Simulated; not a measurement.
# InP: the cost of one run

Computed with an electronic-structure code (DFT PBE+D3(BJ), scalar-relativistic, plane waves, PAW, unless a step's input says otherwise).

9 further runs of the same task are left out: 2 that didn't finish, 7 set aside as unsound or not needed.

## (1) The structure to begin with

Symmetry: P3m1, No. 156, trigonal system. Conventional cell: a = 4.202 Å, b = 4.202 Å, c = 28.000 Å, α = 90.00°, β = 90.00°, γ = 120.00°. In (site symmetry 3m) has 3 P at 2.48 Å as nearest neighbours. Around P (site symmetry 3m) lie 3 In at 2.48 Å.

As a file:

```cif
data_structure
_symmetry_space_group_name_H-M 'P3m1'
_symmetry_Int_Tables_number 156
_cell_length_a 4.2025
_cell_length_b 4.2025
_cell_length_c 28.0000
_cell_angle_alpha 90.000
_cell_angle_beta 90.000
_cell_angle_gamma 120.000
_cell_volume 428.25
loop_
_atom_site_label
_atom_site_type_symbol
_atom_site_symmetry_multiplicity
_atom_site_Wyckoff_symbol
_atom_site_fract_x
_atom_site_fract_y
_atom_site_fract_z
_atom_site_occupancy
In1 In 1 b 0.33333 0.66667 0.50900 1
P1 P 1 c 0.66667 0.33333 0.49100 1
```

This sheet was relaxed beforehand with the same method; its gap on the mesh is 1.14 eV.

## (2) Setting up the map

Atoms count from 1 in the order of the input.

The upper layer of a bilayer is slid over the lower one; relaxed at each slide: nothing; the origin of the map has P4 above In1; the distance between the facing planes is held at 4.06 Å.

First coordinate, slide of the upper layer along the first cell vector, from P4 above In1: 9 values from 0.000 to 0.889, periodic. Second coordinate, slide of the upper layer along the second cell vector, from P4 above In1: 9 values from 0.000 to 0.889, periodic.

Nothing else is relaxed. Points are written as (first, second).

The two vectors of the plane (Å): (4.202, 0.000, 0.000); (-2.101, 3.639, 0.000).

## (3) Grid point (0/9, 0/9) of the map's two axes

The cell repeats along c, and a dipole correction in the vacuum removes the field between the copies.

Contents of input.yaml:

```yaml
crystal:
  lattice:
    - [4.2024829553, 0.0, 0.0]
    - [-2.1012414776, 3.6394569983, 0.0]
    - [0.0, 0.0, 18.5080515174]
  atoms:
    - { symbol: In, position: [0.3333333333, 0.6666666667, 0.2703702091] }
    - { symbol: P, position: [0.6666666667, 0.3333333333, 0.2431374257] }
    - { symbol: In, position: [0.6666666667, 0.3333333333, 0.516966981] }
    - { symbol: P, position: [0.3333333333, 0.6666666667, 0.4897341976] }
basis:
  ecutwfc: 420
kpoints:
  mp_grid: { grid: [9, 9, 1] }
hamiltonian:
  xc: pbe
  dispersion: d3bj
scf:
  occupations: { method: gaussian, width: 0.05 }
output:
  forces: true
  eigenvalues: true
efield:
  axis: 3
  dipole_correction: true
  ramp_width: 0.04
```

Started as:

```
$ dft run input.yaml --threads 1 --pin off --max-ram 3072MiB --backend cpu --events-out ev --progress --plain --runs-dir out
```

What time and memory should one allow on 1 thread of Intel Xeon 6975P-C (Granite Rapids), shared host?

About 3.8 s, with a peak of 0.44 GiB.
